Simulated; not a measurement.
# TaBr2: one candidate of a structure search, part 2 of 2

The task: take a trial cell of TaBr2 to zero force and stress.

DFT PBE, scalar-relativistic, plane waves, PAW. The steps go on from the part before.

## 5. Final relaxation

The end of the coarse run is made exact in the group found at a tolerance of 0.06 Å and reduced to its primitive cell.

Input file input.yaml:

```yaml
crystal:
  lattice:
    - [3.2674252428, 0.0, 0.0]
    - [0.0, 3.3006517804, 0.0]
    - [0.0, 0.0, 7.3470138543]
  atoms:
    - { symbol: Ta, position: [0.0, 0.0, 0.9622011602], spin: 0.21 }
    - { symbol: Br, position: [0.0, 0.5, 0.6976421005] }
    - { symbol: Br, position: [0.5, 0.5, 0.1734900793] }
basis:
  ecutwfc: 420
kpoints:
  mp_grid: { grid: [14, 14, 6] }
hamiltonian:
  xc: pbe
scf:
  occupations: { method: gaussian, width: 0.1 }
output:
  forces: true
  stress: true
  eigenvalues: true
  populations: true
  write_density: true
  write_potential: true
  elf: true
  volumetric_format: npy
magnetization:
  spin_polarized: true
relax:
  adjacent_minimum: "off"
  f_tol: 0.01
  max_steps: 80
  cell: { stress_tol: 0.05 }
```

On the command line:

```
$ dft run input.yaml --threads 1 --pin off --max-ram 2560MiB --backend cpu --events-out ev --progress --plain --runs-dir out
```

Log:

```text
Warning: RAYON_NUM_THREADS=1 ignored (pool sized by the plan → 1); use --threads N
[... 9 set-up lines as earlier in the session ...]
Crystal: 3 atoms, lattice volume = 79.235 Å³
Basis set: ecut = 420 eV, 1605 PW (Γ), exchange–correlation on 48×48×100 points (8 copies of the dense FFT grid, shifted against one another)
Bands: 18, of which v1, the nominal top of the filled ones, is band 14 counted from 1 (13 counted from 0)
[... 2 set-up lines as earlier in the session ...]
Magnetic group: BNS 25.57 (UNI 155), of the structure as read, at distance tolerance 4.3e-5 Å
k-points: 256 of 1176 (time reversal used)
[... 5 set-up lines as earlier in the session ...]
Initial density: superposition of atomic densities (chi_scale 0.1, normalization cell, long waves kept (reshape's long-wave potential 0.32 eV rms))
Starting moments: Σ|m| = 0.21 μB on 1 of 3 sites
[... 2 set-up lines as earlier in the session ...]
SCF iter   1: F=—  HF=-15502.249519 eV  |F-HF|=—  |Δ(HF+E_count)|=         —  Δρ=4.09e-2 (↑3.98e-2 ↓4.09e-2)  dr2=2.49e1  dr2_m=1.15e-3  M=0.114 μB ∫|m|=0.149 μB  β_m=0.30  ethr=3.10e-3  ⟨swp⟩=6.1  Hψ=52323  notcnv=0
Mixer restart at iter 1: flushing history
preconditioner: auto → Kerker (q_TF=auto, 2.280 Å⁻¹)  [metal: Δε(μ)=0.003 eV  Ē_g=8.441 eV  σ=0.100 eV  W_gap=0.02  n_scr=16 (ndim 8)  ℏωp=18.2 eV  f_vac=0.089  D(μ)=1.72/eV (n_scr^D=8)]
spin=Collinear: Kerker preconditioning applied to the charge; magnetization (m = ρ↑ − ρ↓) channel mixes plain (no charge-response kernel on spin).
SCF iter   2: F=—  HF=-15501.333188 eV  |F-HF|=—  |Δ(HF+E_count)|=   9.16e-1  Δρ=2.81e-2 (↑2.72e-2 ↓2.81e-2)  dr2=1.40e1  dr2_m=7.38e-4  M=0.128 μB ∫|m|=0.154 μB  β_m=0.64  ethr=3.10e-3  ⟨swp⟩=3.6  Hψ=20489  notcnv=0  defer=80
SCF iter   3: F=—  HF=-15498.933279 eV  |F-HF|=—  |Δ(HF+E_count)|=    2.40e0  Δρ=7.48e-3 (↑7.48e-3 ↓7.24e-3)  dr2=8.58e-1  dr2_m=1.24e-4  M=0.164 μB ∫|m|=0.173 μB  β_m=0.82  ethr=3.10e-3  ⟨swp⟩=4.0  Hψ=23614  notcnv=0  defer=77
SCF iter   4: F=—  HF=-15498.931231 eV  |F-HF|=—  |Δ(HF+E_count)|=   2.05e-3  Δρ=2.93e-3 (↑2.93e-3 ↓2.93e-3)  dr2=1.32e-1  dr2_m=3.33e-5  M=0.184 μB ∫|m|=0.190 μB  β_m=0.91  ethr=3.10e-3  ⟨swp⟩=2.6  Hψ=17142  notcnv=0  defer=41
SCF iter   5: F=—  HF=-15498.915473 eV  |F-HF|=—  |Δ(HF+E_count)|=         —  Δρ=1.83e-3 (↑1.83e-3 ↓1.46e-3)  dr2=2.85e-2  dr2_m=1.56e-4  M=0.224 μB ∫|m|=0.231 μB  β_m=0.91  ethr=4.90e-4  ⟨swp⟩=2.0  Hψ=15266  notcnv=0  defer=41
Mixer restart at iter 5: flushing history
SCF iter   6: F=—  HF=-15498.924646 eV  |F-HF|=—  |Δ(HF+E_count)|=   9.17e-3  Δρ=9.33e-4 (↑9.33e-4 ↓7.65e-4)  dr2=1.20e-2  dr2_m=8.71e-5  M=0.245 μB ∫|m|=0.253 μB  β_m=0.96  ethr=1.06e-4  ⟨swp⟩=2.0  Hψ=10898  notcnv=0  defer=41
SCF iter   7: F=—  HF=-15498.928897 eV  |F-HF|=—  |Δ(HF+E_count)|=   4.25e-3  Δρ=4.90e-4 (↑4.90e-4 ↓4.53e-4)  dr2=2.52e-3  dr2_m=5.43e-5  M=0.279 μB ∫|m|=0.289 μB  β_m=0.98  ethr=4.46e-5  ⟨swp⟩=2.3  Hψ=12700  notcnv=0  defer=41
SCF iter   8: F=—  HF=-15498.930039 eV  |F-HF|=—  |Δ(HF+E_count)|=   1.14e-3  Δρ=2.27e-4 (↑2.27e-4 ↓1.58e-4)  dr2=1.68e-4  dr2_m=2.00e-5  M=0.316 μB ∫|m|=0.328 μB  β_m=0.99  ethr=9.34e-6  ⟨swp⟩=2.0  Hψ=13189  notcnv=0  defer=41
SCF iter   9: F=—  HF=-15498.930134 eV  |F-HF|=—  |Δ(HF+E_count)|=   9.53e-5  Δρ=1.20e-4 (↑1.20e-4 ↓1.02e-4)  dr2=7.48e-6  dr2_m=8.09e-6  M=0.331 μB ∫|m|=0.344 μB  β_m=0.99  ethr=6.23e-7  ⟨swp⟩=2.5  Hψ=15814  notcnv=0  defer=41
SCF iter  10: F=—  HF=-15498.930169 eV  |F-HF|=—  |Δ(HF+E_count)|=   3.52e-5  Δρ=7.14e-5 (↑5.72e-5 ↓7.14e-5)  dr2=6.53e-6  dr2_m=2.60e-6  M=0.342 μB ∫|m|=0.357 μB  β_m=1.00  ethr=2.77e-8  ⟨swp⟩=2.7  Hψ=17310  notcnv=0  defer=41
SCF iter  11: F=—  HF=-15498.930177 eV  |F-HF|=—  |Δ(HF+E_count)|=   7.54e-6  Δρ=3.30e-5 (↑3.30e-5 ↓3.00e-5)  dr2=7.50e-7  dr2_m=6.48e-7  M=0.348 μB ∫|m|=0.363 μB  β_m=1.00  ethr=2.42e-8  ⟨swp⟩=2.4  Hψ=16994  notcnv=0  defer=41
SCF iter  12: F=—  HF=-15498.930179 eV  |F-HF|=—  |Δ(HF+E_count)|=   2.43e-6  Δρ=5.64e-6 (↑5.41e-6 ↓5.64e-6)  dr2=6.91e-8  dr2_m=1.61e-8  M=0.353 μB ∫|m|=0.368 μB  β_m=1.00  ethr=2.78e-9  ⟨swp⟩=3.0  Hψ=17620  notcnv=0  defer=41
SCF iter  13: F=—  HF=-15498.930179 eV  |F-HF|=—  |Δ(HF+E_count)|=   1.54e-7  Δρ=1.35e-6 (↑1.25e-6 ↓1.35e-6)  dr2=3.95e-9  dr2_m=7.99e-10  M=0.354 μB ∫|m|=0.369 μB  β_m=1.00  ethr=2.56e-10  ⟨swp⟩=2.9  Hψ=20133  notcnv=0  defer=41
SCF iter  14: F=—  HF=-15498.930179 eV  |F-HF|=—  |Δ(HF+E_count)|=   1.14e-8  Δρ=4.05e-7 (↑4.05e-7 ↓3.38e-7)  dr2=6.95e-10  dr2_m=5.55e-11  M=0.354 μB ∫|m|=0.369 μB  β_m=1.00  ethr=1.46e-11  ⟨swp⟩=2.9  Hψ=18610  notcnv=0  defer=41
iter 15 did not close the SCF: its close was put off until two iterations running show no level that it waits for move by more than its bar (scf_convergence_deferred on its scf_iter line)
SCF iter  15: F=-15498.930180 eV  HF=-15498.930180 eV  |F-HF|=6.18e-11  |Δ(HF+E_count)|=  6.51e-10  Δρ=1.32e-7 (↑1.32e-7 ↓1.02e-7)  dr2=6.41e-11  dr2_m=3.87e-12  M=0.354 μB ∫|m|=0.369 μB  β_m=1.00  ethr=2.58e-12  ⟨swp⟩=6.6  Hψ=55989  notcnv=0
iter 16 did not close the SCF: its close was put off until two iterations running show no level that it waits for move by more than its bar (scf_convergence_deferred on its scf_iter line)
SCF iter  16: F=-15498.930180 eV  HF=-15498.930180 eV  |F-HF|=5.46e-12  |Δ(HF+E_count)|=  9.46e-11  Δρ=6.04e-8 (↑5.25e-8 ↓6.04e-8)  dr2=1.27e-11  dr2_m=1.30e-12  M=0.354 μB ∫|m|=0.369 μB  β_m=1.00  ethr=1.00e-12  ⟨swp⟩=5.2  Hψ=47489  notcnv=0
SCF iter  17: F=-15498.930180 eV  HF=-15498.930180 eV  |F-HF|=5.46e-12  |Δ(HF+E_count)|=  1.46e-11  Δρ=1.66e-8 (↑1.66e-8 ↓1.39e-8)  dr2=1.69e-12  dr2_m=2.40e-14  M=0.354 μB ∫|m|=0.369 μB  ethr=1.00e-12  ⟨swp⟩=5.4  Hψ=43447  notcnv=0
the search or the solves at the SCF's close seem to have found levels that the self-consistency loop had missed (the run counts 1). By its estimate they hold under 1e-12 electrons; where the run keeps them, the occupations were computed again with them
SCF 1 converged in 17 iterations: F = -15498.930180 eV  dr2 = 1.69e-12
relax step   1: F+E_penalty+E_count = -15498.93017950 eV  Δ(F+E_penalty+E_count) = +0.000e0 eV  max|allowed force component| = 3.236e-2 eV/Å  Δτ_max = 0.0000 Å  P = +0.220 GPa  Ω = 79.235 Å³  (17 SCF iters, accepted)
[... from here on, the SCF cycles and remarks between the steps are left out ...]
relax step   2: F+E_penalty+E_count = -15498.93032737 eV  Δ(F+E_penalty+E_count) = -1.479e-4 eV  max|allowed force component| = 6.970e-2 eV/Å  Δτ_max = 0.0368 Å  P = -0.085 GPa  Ω = 80.986 Å³  energy of the carried Pulay correction = -2.315e-4 eV  (11 SCF iters, dr2 threshold 3.00e-7 eV, accepted)
relax step   3: F+E_penalty+E_count = -15498.93265126 eV  Δ(F+E_penalty+E_count) = -2.324e-3 eV  max|allowed force component| = 1.871e-2 eV/Å  Δτ_max = 0.0056 Å  P = +0.068 GPa  Ω = 80.976 Å³  energy of the carried Pulay correction = -2.302e-4 eV  (9 SCF iters, dr2 threshold 3.00e-7 eV, accepted)
relax step   4: F+E_penalty+E_count = -15498.93346115 eV  Δ(F+E_penalty+E_count) = -8.099e-4 eV  max|allowed force component| = 6.277e-2 eV/Å  Δτ_max = 0.0127 Å  P = -0.124 GPa  Ω = 81.788 Å³  energy of the carried Pulay correction = -3.359e-4 eV  (8 SCF iters, dr2 threshold 2.44e-7 eV, accepted)
relax step   5: F+E_penalty+E_count = -15498.93421378 eV  Δ(F+E_penalty+E_count) = -7.526e-4 eV  max|allowed force component| = 2.145e-2 eV/Å  Δτ_max = 0.0223 Å  P = +0.028 GPa  Ω = 82.623 Å³  energy of the carried Pulay correction = -4.434e-4 eV  (10 SCF iters, dr2 threshold 2.46e-7 eV, accepted)
relax step   6: F+E_penalty+E_count = -15498.93451792 eV  Δ(F+E_penalty+E_count) = -3.041e-4 eV  max|allowed force component| = 1.083e-2 eV/Å  Δτ_max = 0.0267 Å  P = +0.063 GPa  Ω = 83.850 Å³  energy of the carried Pulay correction = -5.995e-4 eV  (13 SCF iters, dr2 threshold 7.68e-8 eV, accepted)
relax step   7: F+E_penalty+E_count = -15498.93451138 eV  Δ(F+E_penalty+E_count) = +6.544e-6 eV  max|allowed force component| = 4.303e-3 eV/Å  Δτ_max = 0.0082 Å  P = +0.019 GPa  Ω = 84.308 Å³  energy of the carried Pulay correction = -6.571e-4 eV  (10 SCF iters, dr2 threshold 1.32e-8 eV, accepted)
relax step   8: F+E_penalty+E_count = -15498.93533392 eV  Δ(F+E_penalty+E_count) = -8.225e-4 eV  max|allowed force component| = 3.960e-3 eV/Å  Δτ_max = 0.0000 Å  P = +0.024 GPa  Ω = 84.308 Å³  stress off target by 3.46e-2 GPa  SCF on the basis re-selected at this cell (its energy is not comparable with the rows above)  (9 SCF iters)
basis re-selected at this cell: Δ(F+E_penalty+E_count) = -8.225e-4 eV, ΔP = +0.005 GPa vs the last step (what re-selecting the basis moved, of the pressure what is left beyond the Pulay correction that the steps carried, after the strain that the cell walked since its last selection, with what the two solves' SCF thresholds leave and, on support functions, any second-order correction that the steps lacked; it is no measure of the basis error at this ecutwfc). The dense FFT grid was sized anew with the basis: this SCF ran on 24×24×54 points, the steps before it on 24×24×50, so part of this shift can come from that change (see relax.cell in the input reference). This SCF's stress stands 3.46e-2 GPa from its target on what of the cell is left free (relax.cell.stress_tol is 5.00e-2 GPa) and its largest allowed force component is 3.96e-3 eV/Å (relax.f_tol is 1.00e-2 eV/Å): within both
SCF converged after 9 iterations
Magnetization: 0.3425 μB (13.6712 up, 13.3288 down)
Absolute magnetization: 0.3584 μB (∫|ρ↑−ρ↓|, with the PAW one-centre terms)
Spin contamination: 0.0031 ħ² per cell (⟨S²⟩ above its minimum at these occupations)
Per-site moments (μB) at R_I (Å): [(0.15772544886737203, 1.0510711572974358), (0.013536296648130497, 1.0510711572974358), (-0.0002829000579292903, 1.152828002689008)]
Free energy (F): -15498.935334 eV
Harris-Foulkes:  -15498.935334 eV  (|F-HF|=2.18e-11)
Internal energy: -15498.923460 eV  (E = F + TS)
E sigma→0 (E₀):  -15498.929397 eV
Entropy (-TS):   -0.011874 eV (-3.958 meV/atom)
Fermi energy:    8.203777 eV
--- Per-component energies (eV) ---
  E_band       = -270.173095
  E_kinetic    = 633.753717
  E_local      = -2319.717937  (includes V_loc(G=0)·N_el)
  E_nonlocal   = 154.917570
  E_hartree    = 903.534470
  E_xc         = -746.258452
  E_vxc        = -409.870947  (∫ρ·V_xc dr)
  E_paw        = -12890.164313  (= ΣΔE_a)
  E_vpaw       = -136.324625  (= ΣTr[D̂ρ^β])
  E_aug_tail   = 0.000149  (compensation charges beyond the density's cutoff)
  E_ewald      = -1234.988664
  E_smearing   = -0.011874  (= −TS)
  E_closure    = 0.000000  (closes the sum)
  Σ components = -15498.935334   (vs F -15498.935334, Δ=0.00e0)
--- Forces (eV/Å), atoms counted from 1 ---
  atom   1  Ta     0.00000000     0.00000000     0.00364804
  atom   2  Br     0.00000000     0.00000000    -0.00396009
  atom   3  Br     0.00000000    -0.00000000     0.00031072
  max |Σ_I F_I| component: 1.34e-6 eV/Å
--- Stress (GPa, compression-positive) ---
        0.007412      -0.000000      -0.000000
       -0.000000       0.028840      -0.000000
       -0.000000      -0.000000       0.034576
  P = ⅓ Tr σ = 0.0236 GPa (0.236 kbar)
--- Band table (eV; the first three rows and the last of 512) ---
  k-point 0 ↑: bands = ["-60.8873", "-27.4448", "-27.4186", "-27.2384", "-10.1433", "-9.0738", "0.3322", "2.8505", "3.4439", "3.7767", "4.5706", "5.2866", "5.5580", "6.9938", "9.0939", "9.6962", "10.4101", "10.7027"]
  k-point 1 ↑: bands = ["-60.8873", "-27.4448", "-27.4186", "-27.2384", "-10.1415", "-9.0767", "0.3715", "2.7662", "3.4417", "3.7759", "4.5743", "5.2885", "5.5383", "7.0525", "9.2390", "9.6962", "10.4050", "10.6951"]
  k-point 2 ↑: bands = ["-60.8873", "-27.4448", "-27.4186", "-27.2384", "-10.1378", "-9.0826", "0.4569", "2.5950", "3.4375", "3.7743", "4.5817", "5.2923", "5.5066", "7.1504", "9.6037", "9.6963", "10.3947", "10.6800"]
  k-point 255 ↓: bands = ["-60.7817", "-27.5540", "-27.2767", "-27.2235", "-8.8825", "-8.0381", "0.6809", "0.8356", "1.7362", "1.7706", "3.1166", "3.3054", "8.0238", "8.3012", "9.0079", "10.8137", "11.2445", "11.6901"]
--- Relaxed structure (7 steps of the walk, 7 accepted, 1 SCFs on fresh bases) ---
  F+E_penalty+E_count = -15498.93533392 eV   max|allowed force component| = 3.960e-3 eV/Å   (the final SCF, on the basis selected at the relaxed cell)
  cell:  # Å, volume = 84.3080 Å³
    - [3.276660811385838, -5.8604917796936386e-33, -5.2744426017242754e-33]
    - [-5.920087282575172e-33, 3.3011670301295273, 1.117987834459901e-17]
    - [-1.185992027024025e-32, 2.488560640504865e-17, 7.794166176331114]
  atoms:
    - { symbol: Ta, position: [0.0, -1.2609666724316093e-19, 0.961180662045001] }
    - { symbol: Br, position: [-6.842277657836021e-49, 0.4999999999999999, 0.7121264897496862] }
    - { symbol: Br, position: [0.49999999999999994, 0.4999999999999999, 0.16002618820531261] }
--- Löwdin populations: 3 sites ---
  site symbol       q [e]    m [muB]
     0     Ta     12.7576     0.2899
     1     Br      6.9992     0.0182
     2     Br      7.0020     0.0013
  spilling = 0.008937 (of n_electrons = 27.000000)
```

Run time: 20 min. Hardware: 1 thread of Arm Neoverse V1, shared host; peak memory 0.99 GiB.

Step by step:

```csv
step,energy from step 1 (eV/cell),largest force component (eV/Å),pressure (GPa),volume (Å³)
1,0.0000,0.0324,0.22,79.23
2,-0.0001,0.0697,-0.08,80.99
3,-0.0025,0.0187,0.07,80.98
4,-0.0033,0.0628,-0.12,81.79
5,-0.0040,0.0214,0.03,82.62
6,-0.0043,0.0108,0.06,83.85
7,-0.0043,0.0043,0.02,84.31
8,-0.0052,0.0040,0.02,84.31
```

Step 1 is the start. Step 8 repeats the geometry before it on a plane-wave basis chosen anew for that cell, so its energy need not be comparable with the rows above.

|  | before | after | change |
| --- | --- | --- | --- |
| a (Å) | 3.267 | 3.277 | +0.3 % |
| b (Å) | 3.301 | 3.301 | 0.0 % |
| c (Å) | 7.347 | 7.794 | +6.1 % |
| volume (Å³/atom) | 26.41 | 28.10 | +6.4 % |
| shortest distance (Å) | 2.550 | 2.548 | -0.1 % |
| space group (0.01 Å) | Pmm2 | Pmm2 | same |

The run keeps the 4 symmetry operations of the start, so it could not have lowered the symmetry.

By site:

```csv
atom,moment in the atom's sphere (μB),Löwdin electrons
Ta1,0.16,12.76
Br2,0.01,7.00
Br3,0.00,7.00
```

The Löwdin counts miss 0.24 of the 27 electrons, which the atomic orbitals do not span, so they are no charges.

Density in a lattice plane of the grid's cell (edges 3.30 and 7.79 Å, at 0.000 of the third edge), which holds Ta and Br.

Ten even steps from ' ' (0.00 e/Å³) to '@' (4.38 e/Å³):
```
##@@**..      ..**@@
@@%%--..      ..--%%
--::..............::
    ....::::::....  
    ..::::..::::..  
    ..::..  ..::..  
      ::::::::::    
        ......      
                    
                    
                    
                    
                    
                    
                    
                    
                    
..                  
**==..          ..==
@@@@++..      ..++@@
```
Columns run along the first of these edges and rows up along the second, over one cell in 10 and 20 even steps from the bottom left corner. Atoms in the plane (fractional): Ta at (1.00, 0.96), Br at (0.50, 0.71).

ELF in the same plane.

Ten even steps from ' ' (0.00) to '@' (0.89):
```
  ++%%++==++==++%%++
####++::--==--::++##
**==::==######==::==
::--**@@%%##%%@@**--
..==%%@@::  ::@@%%==
..==%%%%..  ..%%%%==
  --%%@@**==**@@%%--
  ::##@@@@@@@@@@##::
    ==##%%%%%%##==  
    ..--==++==--..  
                    
                    
                    
                    
..                  
::....          ....
--::..............::
==::..............::
%%##--..::::::..--##
--**##==--==--==##**
```
Columns run along the first of these edges and rows up along the second, over one cell in 10 and 20 even steps from the bottom left corner. Atoms in the plane (fractional): Ta at (1.00, 0.96), Br at (0.50, 0.71).

Both are smooth fields of the valence electrons: close to the nuclei they are not physical.

Spin density (up less down) in a lattice plane of the grid's cell (edges 3.30 and 7.79 Å, at 0.000 of the third edge), which holds Ta and Br.

Values in e/Å³, 12 rows by 6 columns:
```
0.03 0.01 0.00 0.00 0.00 0.01
0.02 0.01 0.00 0.00 0.00 0.01
0.00 0.00 0.00 0.00 0.00 0.00
0.00 0.00 0.00 0.00 0.00 0.00
0.00 0.00 0.00 0.00 0.00 0.00
0.00 0.00 0.00 0.00 0.00 0.00
0.00 0.00 0.00 0.00 0.00 0.00
0.00 0.00 0.00 0.00 0.00 0.00
0.00 0.00 0.00 0.00 0.00 0.00
0.01 0.01 0.00 0.00 0.00 0.01
0.03 0.01 0.00 0.00 0.00 0.01
0.01 0.01 0.00 0.00 0.00 0.01
```
Columns run along the first of these edges and rows up along the second, over one cell in 6 and 12 even steps from the bottom left corner. Atoms in the plane (fractional): Ta at (1.00, 0.96), Br at (0.50, 0.71).

Maxima of ELF outside the ion cores: 0.91 in the shell around Br, 0.9 Å from Br; 0.91 beside Br, off the lines to its neighbours, 0.8 Å from Br; 0.87 on the Br–Ta line, 0.8 Å from Br.

## 6. Relaxation repeated from the relaxed cell

Input file input.yaml:

```yaml
crystal:
  lattice:
    - [3.2766608114, 0.0, 0.0]
    - [0.0, 3.3011670301, 0.0]
    - [0.0, 0.0, 7.7941661763]
  atoms:
    - { symbol: Ta, position: [0.0, 0.0, 0.961180662], spin: 0.17 }
    - { symbol: Br, position: [0.0, 0.5, 0.7121264897] }
    - { symbol: Br, position: [0.5, 0.5, 0.1600261882] }
basis:
  ecutwfc: 420
kpoints:
  mp_grid: { grid: [14, 14, 6] }
hamiltonian:
  xc: pbe
scf:
  occupations: { method: gaussian, width: 0.1 }
output:
  forces: true
  stress: true
  eigenvalues: true
  populations: true
magnetization:
  spin_polarized: true
relax:
  adjacent_minimum: "off"
  f_tol: 0.01
  max_steps: 80
  cell: { stress_tol: 0.05 }
```

On the command line:

```
$ dft run input.yaml --threads 1 --pin off --max-ram 2560MiB --backend cpu --events-out ev --progress --plain --runs-dir out
```

Log, shortened:

```text
Warning: RAYON_NUM_THREADS=1 ignored (pool sized by the plan → 1); use --threads N
[...]
[... 4 set-up lines as earlier in the session ...]
[...]
Crystal: 3 atoms, lattice volume = 84.308 Å³
Basis set: ecut = 420 eV, 1643 PW (Γ), exchange–correlation on 48×48×108 points (8 copies of the dense FFT grid, shifted against one another)
Bands: 18, of which v1, the nominal top of the filled ones, is band 14 counted from 1 (13 counted from 0)
[... 1 set-up line as earlier in the session ...]
Space group: Pmm2 (ITA 25), of the structure as read, at distance tolerance 4.4e-5 Å
Magnetic group: BNS 25.57 (UNI 155), of the structure as read, at distance tolerance 4.4e-5 Å
k-points: 256 of 1176 (time reversal used)
[...]
  P = ⅓ Tr σ = 0.0236 GPa (0.236 kbar)
--- Band table (eV; the first three rows and the last of 512) ---
  k-point 0 ↑: bands = ["-60.8873", "-27.4448", "-27.4186", "-27.2384", "-10.1433", "-9.0738", "0.3322", "2.8505", "3.4439", "3.7767", "4.5706", "5.2866", "5.5580", "6.9938", "9.0939", "9.6962", "10.4101", "10.7027"]
[...]
--- Relaxed structure (1 steps of the walk, 1 accepted, 1 SCFs on fresh bases) ---
  F+E_penalty+E_count = -15498.93533392 eV   max|allowed force component| = 3.961e-3 eV/Å   (the final SCF, on the basis selected at the relaxed cell)
  cell:  # Å, volume = 84.3080 Å³
    - [3.2766608114, 0.0, 0.0]
    - [0.0, 3.3011670301, 0.0]
    - [0.0, 0.0, 7.7941661763]
  atoms:
    - { symbol: Ta, position: [0.0, 0.0, 0.9611806620000001] }
    - { symbol: Br, position: [0.0, 0.5, 0.7121264897] }
    - { symbol: Br, position: [0.5, 0.5, 0.16002618820000003] }
--- Löwdin populations: 3 sites ---
  site symbol       q [e]    m [muB]
     0     Ta     12.7576     0.2900
     1     Br      6.9992     0.0182
     2     Br      7.0020     0.0013
  spilling = 0.008937 (of n_electrons = 27.000000)
```

Wall time 4.3 min (1 thread of Arm Neoverse V1, shared host); peak memory 1 GiB.

Relaxation path:

```csv
step,energy from step 1 (eV/cell),largest force component (eV/Å),pressure (GPa),volume (Å³)
1,0.0000,0.0040,0.02,84.31
2,0.0000,0.0040,0.02,84.31
```

Step 1 is the start. Step 2 repeats the geometry before it on a plane-wave basis chosen anew for that cell, so its energy need not be comparable with the rows above.

|  | before | after | change |
| --- | --- | --- | --- |
| a (Å) | 3.277 | 3.277 | 0.0 % |
| b (Å) | 3.301 | 3.301 | 0.0 % |
| c (Å) | 7.794 | 7.794 | 0.0 % |
| volume (Å³/atom) | 28.10 | 28.10 | 0.0 % |
| shortest distance (Å) | 2.548 | 2.548 | 0.0 % |
| space group (0.01 Å) | Pmm2 | Pmm2 | same |

Forces and stress were held to the start's 4 operations: a distortion of lower symmetry was not tested.

By site:

```csv
atom,moment in the atom's sphere (μB),Löwdin electrons
Ta1,0.16,12.76
Br2,0.01,7.00
Br3,0.00,7.00
```

The Löwdin counts miss 0.24 of the 27 electrons, which the atomic orbitals do not span, so they are no charges.

## 7. Results

The summary covers parts 1 to 2. Changes of volume or cell count from the first structure of part 1.

| quantity | value |
| --- | --- |
| symmetry at the end (tolerance 0.05 Å) | space group Pmm2 (No. 25) |
| conventional cell | a = 3.277 Å, b = 3.301 Å, c = 7.794 Å, α = 90.00°, β = 90.00°, γ = 90.00° |
| volume | 28.10 Å³/atom |
| energy over the elements | -0.11 eV/atom |
| gap on the mesh | none (metal) |
| total moment | 0.34 μB/cell |

In words: The space group Pmm2 (No. 25) is kept, and the volume per atom grows by 9.1 % from the first guess. A negative formation energy is needed for stability but isn't enough; other structures and compounds were not set against it here. No finished test with a distortion of lower symmetry is shown, so the end may be a saddle point. Spin-orbit coupling is left out for Ta. An odd count of electrons in a cell without spin polarisation forces a partly filled band, so those cells are metals by count; spin or a larger cell could change that. Layers here are held mostly by dispersion, which this level lacks, so their spacing and the stiffness across them are unreliable there. Other magnetic orders were not searched.
